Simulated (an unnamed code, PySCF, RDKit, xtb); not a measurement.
# Which structure has the formula InSiH3ClF?, part 2 of 2

Given the formula InSiH3ClF and nothing else, which arrangement of the atoms is the most stable in the gas at 298.15 K, and what are its properties?

xtb, the unnamed code and PySCF; isolated molecules.

### 11 c514a at CCSD(T)/def2-SVP

input.yaml

```yaml
crystal:
  periodic: [false, false, false]
  atoms:
    - {symbol: Cl, position_ang: [-3.149976, -0.474040, -1.253002]}
    - {symbol: F, position_ang: [-2.159845, 1.311159, 1.592247]}
    - {symbol: In, position_ang: [-1.386102, 0.393554, 0.040139]}
    - {symbol: Si, position_ang: [1.127841, 0.215601, -0.389717]}
    - {symbol: H, position_ang: [1.757870, 1.535864, -0.105651]}
    - {symbol: H, position_ang: [1.673984, -0.823237, 0.530289]}
    - {symbol: H, position_ang: [1.352380, -0.179881, -1.808062]}
basis:
  gaussian:
    orbitals: def2-SVP
correlation:
  method: ccsd_t
  frozen_orbitals: {F: 1, Si: 5, In: 4, Cl: 5, H: 0}
```

Command:

```sh
$ dft run input.yaml --threads 1 --pin off --max-ram 2610MiB --events-out events.jsonl --progress --plain --runs-dir runs
```

The program printed (excerpt; [...] marks lines left out):

```text
Warning: RAYON_NUM_THREADS=1 ignored (pool sized by the plan → 1); use --threads N
Functional definition: HF
  name "HF"
[...]
946 factors; integrals over basis functions are off by at most 1.1e-3 eV
[...]
mean field -28261.56878035 eV, -1038.5934962985 hartree, gradient 5.1e-6 eV, S^2 0.000000; 0 other end points of the search recorded, 0 dependent functions left out
15 core orbitals not correlated: weight in the atoms' cores, before any rotation towards them, 1.000 or more for the frozen orbitals, at most 0.000 for the correlated occupied ones
reference -28261.56878035 eV, -1038.5934962985 hartree; 17, 17 occupied and 59, 59 virtual orbitals, 946 factors
second order -13.62596299 eV of doubles, -0.00000000 eV of singles
cycle   1  -14.26453873 eV  change   -6.4e-1 eV  update   1.1e-1
[...]
cycle   9  -14.76319311 eV  change   -1.8e-5 eV  update   3.9e-5
perturbative correction -0.32565953 eV, -0.0119677668 hartree
Total energy: -28276.65763298 eV, -1039.1480014051 hartree
```

It took 12 s on 1 thread of Intel Xeon at 2.70GHz, shared host.

### 12 Putting it together

Energies in kcal/mol from c291c; G adds the thermal terms to the CCSD(T)/def2-SVP + MP2/def2-TZVPP - MP2/def2-SVP energy. The columns left of the relaxed level are at the tight-binding geometries.

```csv
label,SMILES,spin,GFN2-xTB,HF/STO-3G,r2SCAN-D4/def2-SVP,"r2SCAN-D4/def2-SVP, relaxed",HF/def2-SVP,MP2/def2-SVP,CCSD(T)/def2-SVP + MP2/def2-TZVPP - MP2/def2-SVP,G,share at equilibrium,T1
c291c,F[SiH2][InH][Cl],singlet,0.0,0.0,0.0,0.0,0.0,0.0,0.0,0.0,100.0 %,0.012
c833a,F[Si@H](Cl)[InH2],singlet,24.6,32.1,11.8,8.7,11.8,9.3,7.7,6.5,< 0.1 %,0.011
c514a,[F][In]([SiH3])[Cl],singlet,-4.9,8.8,7.6,7.0,8.8,4.7,11.1,11.6,< 0.1 %,0.014
```

Lowest found: c291c, `F[SiH2][InH][Cl]`, a singlet of point group Cs. Bond lengths: Cl1–In3 2.382 Å, F2–Si4 1.634 Å, In3–Si4 2.574 Å, Si4–H5 1.492 Å, Si4–H6 1.492 Å, In3–H7 1.719 Å. Angles: Cl1–In3–Si4 107.9°, F2–Si4–In3 110.3°, Cl1–In3–H7 111.5°, Si4–In3–H7 140.6°, F2–Si4–H5 108.2°, F2–Si4–H6 108.2°, In3–Si4–H5 110.5°, In3–Si4–H6 110.5°, H5–Si4–H6 109.1°.

```xyz
7

Cl    0.8893    0.2799   -3.1675
F    -1.3978   -1.3689    1.4693
In    0.5409    0.4316   -0.8156
Si   -1.1131   -1.4215   -0.1392
H    -2.4140   -1.2441   -0.8483
H    -0.5558   -2.7656   -0.4699
H     1.4534    1.7148   -0.1257
```

### 13 Density, orbitals and dipole (PBE0/def2-TZVPD)

input.yaml

```yaml
basis:
  gaussian: {orbitals: def2-TZVPD}
crystal:
  periodic: [false, false, false]
  atoms:
    - {symbol: Cl, position_ang: [0.889256, 0.279923, -3.167456]}
    - {symbol: F, position_ang: [-1.397753, -1.368889, 1.469298]}
    - {symbol: In, position_ang: [0.540908, 0.431635, -0.815573]}
    - {symbol: Si, position_ang: [-1.113139, -1.421548, -0.139172]}
    - {symbol: H, position_ang: [-2.414018, -1.244111, -0.848288]}
    - {symbol: H, position_ang: [-0.555755, -2.765582, -0.469920]}
    - {symbol: H, position_ang: [1.453409, 1.714823, -0.125732]}
hamiltonian: {xc: {name: PBE0}}
output: {forces: true, orbitals: {seedname: orbitals}}
```

Command:

```sh
$ dft run input.yaml --threads 1 --pin off --max-ram 2610MiB --events-out events.jsonl --progress --plain --runs-dir runs
```

The program printed (excerpt; [...] marks lines left out):

```text
Warning: RAYON_NUM_THREADS=1 ignored (pool sized by the plan → 1); use --threads N
Functional definition: PBE0
  name "PBE0"
[...]
1467 factors; their error is unknown
[...]
mean field -28334.58824607 eV, -1041.2769121693 hartree, gradient 5.0e-5 eV, S^2 0.000000; 0 other end points of the search recorded, 0 dependent functions left out
[...]
reference -28334.58830165 eV, -1041.2769142120 hartree; 32, 32 occupied and 180, 180 virtual orbitals, 1467 factors
Total energy: -28334.58830165 eV, -1041.2769142120 hartree
Atom 0 at     0.889256     0.279923    -3.167456 Å, force    -0.043403     0.011828     0.264661 eV/Å
Atom 1 at    -1.397753    -1.368889     1.469298 Å, force     0.120658    -0.047845    -0.781115 eV/Å
Atom 2 at     0.540908     0.431635    -0.815573 Å, force     0.082603     0.050390    -0.203614 eV/Å
Atom 3 at    -1.113139    -1.421548    -0.139172 Å, force    -0.146685    -0.030641     0.585506 eV/Å
Atom 4 at    -2.414018    -1.244111    -0.848288 Å, force     0.098045    -0.014392     0.103110 eV/Å
Atom 5 at    -0.555755    -2.765582    -0.469920 Å, force    -0.054101     0.110249     0.072086 eV/Å
Atom 6 at     1.453409     1.714823    -0.125732 Å, force    -0.057117    -0.079589    -0.040634 eV/Å
Dipole moment:    -0.089248    -0.017740     0.376044 e Å
```

Run time: 16 s. Hardware: 1 thread of Intel Xeon at 2.70GHz, shared host; peak memory 0.6 GiB.

### 14 Frequencies after a tight-binding relaxation (GFN2-xTB)

start.xyz

```xyz
7
c291c
Cl     0.889256     0.279923    -3.167456
F     -1.397753    -1.368889     1.469298
In     0.540908     0.431635    -0.815573
Si    -1.113139    -1.421548    -0.139172
H     -2.414018    -1.244111    -0.848288
H     -0.555755    -2.765582    -0.469920
H      1.453409     1.714823    -0.125732
```

Command:

```sh
$ xtb start.xyz --gfn 2 --ohess tight
```

The program printed (excerpt; [...] marks lines left out):

```text
* xtb version 6.7.1
[...]
          :  # basis functions                  37          :
[...]
          :  # electrons                        24          :
[...]
          :  Hamiltonian                  GFN2-xTB          :
[...]
          :  net charge                          0          :
          :  unpaired electrons                  0          :
[...]
   *** convergence criteria satisfied after 15 iterations ***
[...]
   *** GEOMETRY OPTIMIZATION CONVERGED AFTER 10 ITERATIONS ***
[...]
   *** convergence criteria satisfied after 3 iterations ***
[...]
         ::                     SUMMARY                     ::
         :::::::::::::::::::::::::::::::::::::::::::::::::::::
         :: total energy             -13.871527992405 Eh    ::
         :: gradient norm              0.000133521362 Eh/a0 ::
         :: HOMO-LUMO gap              3.426319018806 eV    ::
         ::.................................................::
         :: SCC energy               -13.907960996294 Eh    ::
         :: -> isotropic ES            0.039932100150 Eh    ::
         :: -> anisotropic ES          0.000787675424 Eh    ::
         :: -> anisotropic XC         -0.000123386646 Eh    ::
         :: -> dispersion             -0.004074513385 Eh    ::
         :: repulsion energy           0.036433003889 Eh    ::
         :: add. restraining           0.000000000000 Eh    ::
         :: total charge              -0.000000000000 e     ::
         :::::::::::::::::::::::::::::::::::::::::::::::::::::
[...]
        12        2.0000           -0.3924206             -10.6783 (HOMO)
        13                         -0.2665058              -7.2520 (LUMO)
[...]
     #   Z          covCN         q      C6AA      α(0)
     1  17 Cl       0.786    -0.271   107.635    15.870
     2   9 F        0.705    -0.254    11.822     4.060
     3  49 In       2.590     0.142   278.267    31.621
     4  14 Si       3.459     0.532   101.701    19.624
     5   1 H        0.918    -0.030     3.633     2.981
     6   1 H        0.918    -0.030     3.634     2.981
     7   1 H        0.885    -0.089     5.218     3.575
[...]
          | TOTAL ENERGY              -13.871527992419 Eh   |
          | TOTAL ENTHALPY            -13.839350168439 Eh   |
          | TOTAL FREE ENERGY         -13.882266816163 Eh   |
          | GRADIENT NORM               0.000133509859 Eh/α |
[...]
```

### 15 Electronic excitations (TD-B3LYP/def2-SVPD)

An in-house driver calls PySCF's response routines at TD-B3LYP/def2-SVPD; it has no typed input.

The program printed:

```text
coarse grid: 33536 points
cycle   1  E = -1039.9538164411  dE = -1.992e+01  |g| = 2.254e+00  |ddm| = 1.363e+01
cycle   2  E = -1004.3683025242  dE =  3.559e+01  |g| = 9.915e+00  |ddm| = 3.964e+01
cycle   3  E = -1041.2791672799  dE = -3.691e+01  |g| = 6.204e-01  |ddm| = 3.952e+01
cycle   4  E = -1041.2888580906  dE = -9.691e-03  |g| = 6.488e-01  |ddm| = 1.127e+00
cycle   5  E = -1041.3700038090  dE = -8.115e-02  |g| = 5.725e-02  |ddm| = 5.845e-01
cycle   6  E = -1041.3707247224  dE = -7.209e-04  |g| = 2.085e-02  |ddm| = 9.101e-02
cycle   7  E = -1041.3708363209  dE = -1.116e-04  |g| = 7.589e-03  |ddm| = 3.058e-02
cycle   8  E = -1041.3708513869  dE = -1.507e-05  |g| = 1.855e-03  |ddm| = 1.197e-02
cycle   9  E = -1041.3708524160  dE = -1.029e-06  |g| = 2.795e-04  |ddm| = 2.995e-03
final grid: 65440 points
cycle  10  E = -1041.3708204597  dE = -3.040e-08  |g| = 2.557e-04  |ddm| = 1.787e-03
cycle  11  E = -1041.3708204612  dE = -1.420e-09  |g| = 2.589e-04  |ddm| = 9.374e-04
cycle  12  E = -1041.3708204852  dE = -2.399e-08  |g| = 3.350e-05  |ddm| = 4.548e-04
cycle  13  E = -1041.3708204854  dE = -2.383e-10  |g| = 7.160e-06  |ddm| = 3.759e-05
converged SCF energy = -1041.3708204854

Static polarisability (au): isotropic 83.216, principal 62.700 84.585 102.362

Singlet excitations
state   eV       nm        f      main configurations
  1   4.1116    301.5   0.00320   H->L 0.99
  2   5.0362    246.2   0.00767   H-2->L 0.99
  3   5.1129    242.5   0.01385   H-1->L 0.89, H->L+1 0.08
  4   5.4223    228.7   0.02570   H->L+1 0.86
  5   5.4887    225.9   0.00438   H-3->L 1.00
  6   5.8726    211.1   0.19104   H->L+2 0.80
  7   6.0989    203.3   0.01703   H-1->L+1 0.79, H-1->L+2 0.20
  8   6.3512    195.2   0.05280   H-2->L+1 0.89

Triplet excitations (Tamm-Dancoff, eV): 3.7157 4.6654 4.7609
```

The roots found:

```csv
excited state,energy (eV),strength
1,4.112,0.0032
2,5.036,0.0077
3,5.113,0.0138
4,5.422,0.0257
5,5.489,0.0044
6,5.873,0.1910
7,6.099,0.0170
8,6.351,0.0528
```

### 16 The cation at the same geometry (PBE0/def2-TZVPD)

input.yaml, as its differences from that of step 13:

```diff
@@ -1,3 +1 @@
-basis:
-  gaussian: {orbitals: def2-TZVPD}
 crystal:
@@ -12,3 +10,10 @@
     - {symbol: H, position_ang: [1.453409, 1.714823, -0.125732]}
-hamiltonian: {xc: {name: PBE0}}
-output: {forces: true, orbitals: {seedname: orbitals}}
+basis:
+  gaussian:
+    orbitals: def2-TZVPD
+total_charge: 1
+magnetization:
+  spin_polarized: true
+  initial_magnetization: 1
+hamiltonian:
+  xc: pbe0
```

Command:

```sh
$ dft run input.yaml --threads 1 --pin off --max-ram 2610MiB --events-out events.jsonl --progress --plain --runs-dir runs
```

The program printed:

```text
Warning: RAYON_NUM_THREADS=1 ignored (pool sized by the plan → 1); use --threads N
Functional definition: PBE0
  name "PBE0"
  parameter a = 0.25
  parameter kappa = 0.804
  parameter beta = 0.06672455060314922
  exchange = (1 - a)*pbe_x(kappa = kappa, mu = beta*pi^2/3) + a*exact_x
  correlation = pbe_c(beta = beta)
1467 factors; their error is unknown
mean field evaluation 1: about -28316.1611 eV, gradient 5.0e1 eV
mean field evaluation 2: about -28264.4381 eV, gradient 1.2e2 eV
mean field evaluation 4: about -28323.5218 eV, gradient 1.5e1 eV
mean field evaluation 8: about -28324.7620 eV, gradient 2.0e-1 eV
mean field evaluation 16: about -28324.8417 eV, gradient 4.2e-3 eV
mean field -28324.84170877 eV, -1040.9187335300 hartree, gradient 4.6e-5 eV, S^2 0.760232; 2 other end points of the search recorded, 0 dependent functions left out
reference -28324.84175818 eV, -1040.9187353458 hartree; 32, 31 occupied and 180, 181 virtual orbitals, 1467 factors
Total energy: -28324.84175818 eV, -1040.9187353458 hartree
```

It took 33 s on 1 thread of Intel Xeon at 2.70GHz, shared host; peak memory 0.73 GiB.

Difference from the parent: 9.75 eV.

### 17 The anion at the same geometry (PBE0/def2-TZVPD)

input.yaml, as its differences from that of step 16:

```diff
@@ -11,9 +11,6 @@
 basis:
-  gaussian:
-    orbitals: def2-TZVPD
-total_charge: 1
-magnetization:
-  spin_polarized: true
-  initial_magnetization: 1
-hamiltonian:
-  xc: pbe0
+  gaussian: {orbitals: def2-TZVPD}
+hamiltonian: {xc: pbe0}
+magnetization: {spin_polarized: true, initial_magnetization: 1}
+total_charge: -1
+scf: {lower_state_search: "off"}
```

Command:

```sh
$ dft run input.yaml --threads 1 --pin off --max-ram 2610MiB --events-out events.jsonl --progress --plain --runs-dir runs
```

The program printed (excerpt; [...] marks lines left out):

```text
Warning: RAYON_NUM_THREADS=1 ignored (pool sized by the plan → 1); use --threads N
Functional definition: PBE0
  name "PBE0"
[...]
1467 factors; their error is unknown
[...]
mean field -28335.45454418 eV, -1041.3087480377 hartree, gradient 6.0e-6 eV, S^2 0.754629; 0 other end points of the search recorded, 0 dependent functions left out
reference -28335.45459449 eV, -1041.3087498867 hartree; 33, 32 occupied and 179, 180 virtual orbitals, 1467 factors
Total energy: -28335.45459449 eV, -1041.3087498867 hartree
Checks for a lower state left out: stability, starts, cluster_reference, orbital_swaps, neighbouring_geometries, increment
```

Wall time 16 s (1 thread of Intel Xeon at 2.70GHz, shared host); peak memory 0.64 GiB.

Parent less the species with the added electron: 0.87 eV.

### 18 The triplet at the same geometry (PBE0/def2-TZVPD)

input.yaml, as its differences from that of step 17:

```diff
@@ -11,6 +11,9 @@
 basis:
-  gaussian: {orbitals: def2-TZVPD}
-hamiltonian: {xc: pbe0}
-magnetization: {spin_polarized: true, initial_magnetization: 1}
-total_charge: -1
-scf: {lower_state_search: "off"}
+  gaussian:
+    orbitals: def2-TZVPD
+total_charge: 0
+magnetization:
+  spin_polarized: true
+  initial_magnetization: 2
+hamiltonian:
+  xc: {name: PBE0}
```

Command:

```sh
$ dft run input.yaml --threads 1 --pin off --max-ram 2610MiB --events-out events.jsonl --progress --plain --runs-dir runs
```

The program printed:

```text
Warning: RAYON_NUM_THREADS=1 ignored (pool sized by the plan → 1); use --threads N
Functional definition: PBE0
  name "PBE0"
  parameter a = 0.25
  parameter kappa = 0.804
  parameter beta = 0.06672455060314922
  exchange = (1 - a)*pbe_x(kappa = kappa, mu = beta*pi^2/3) + a*exact_x
  correlation = pbe_c(beta = beta)
1467 factors; their error is unknown
mean field evaluation 1: about -28326.7497 eV, gradient 2.7e1 eV
mean field evaluation 2: about -28316.7305 eV, gradient 6.1e1 eV
mean field evaluation 4: about -28330.6455 eV, gradient 4.1e0 eV
mean field evaluation 8: about -28330.7199 eV, gradient 2.4e-1 eV
mean field evaluation 16: about -28330.8018 eV, gradient 2.8e-3 eV
mean field evaluation 32: about -28329.7814 eV, gradient 5.9e0 eV
mean field -28330.80178701 eV, -1041.1377623653 hartree, gradient 3.9e-5 eV, S^2 2.005910; 4 other end points of the search recorded, 0 dependent functions left out
reference -28330.80184506 eV, -1041.1377644987 hartree; 33, 31 occupied and 179, 181 virtual orbitals, 1467 factors
Total energy: -28330.80184506 eV, -1041.1377644987 hartree
```

It took 36 s on 1 thread of Intel Xeon at 2.70GHz, shared host; peak memory 0.73 GiB.

It lies 3.79 eV above the singlet.

### 19 Summary of results

What follows sums up all 2 parts.

| quantity | value |
| --- | --- |
| lowest structure found | F[SiH2][InH][Cl], singlet, Cs |
| next finalist | F[Si@H](Cl)[InH2], singlet, 6.5 kcal/mol higher in G |
| share at equilibrium, among the finalists | 100.0 % |
| funnel | 23 starts, 14 minima at GFN2-xTB, 11 screening runs, 6 relaxed, 3 ranked |
| harmonic wavenumbers, lowest and highest (r2SCAN-D4/def2-SVP) | 34 and 2232 cm⁻¹ |
| rotational constants, same geometry | 0.167, 0.03563, 0.02967 cm⁻¹ |
| dipole moment (PBE0/def2-TZVPD) | 1.86 D |
| HOMO energy (PBE0/def2-TZVPD) | -7.86 eV |
| LUMO energy (PBE0/def2-TZVPD) | -2.39 eV |
| HOMO–LUMO gap (PBE0/def2-TZVPD) | 5.47 eV |
| lowest excitation (TD-B3LYP/def2-SVPD) | 4.11 eV (f = 0.003) |
| strongest of the states computed, same level | 5.87 eV (f = 0.191) |
| lowest triplet excitation, same level, Tamm-Dancoff | 3.72 eV |
| vertical ionisation energy | 9.75 eV |
| vertical electron affinity | 0.87 eV |
| vertical triplet less singlet | +3.79 eV |

In words: The search ends on `F[SiH2][InH][Cl]`. Among the finalists first place is clear (6.5 kcal/mol); structures outside the list aren't covered. HF/STO-3G, r2SCAN-D4/def2-SVP, r2SCAN-D4/def2-SVP, relaxed, HF/def2-SVP and MP2/def2-SVP already put its bonding pattern lowest among the structures in one piece; GFN2-xTB favours the singlet [F][In]([SiH3])[Cl]. Spin-orbit coupling, which matters for elements this heavy, is left out. 2 minima inside the window were never screened. The search is not exhaustive (a finite list of starts, one conformer a finalist), so a lower isomer can't be ruled out. Patterns outside the rules of the enumeration were met only by chance. The lowest isomer need not be the one that is made and kept in a bottle, which depends on barriers.
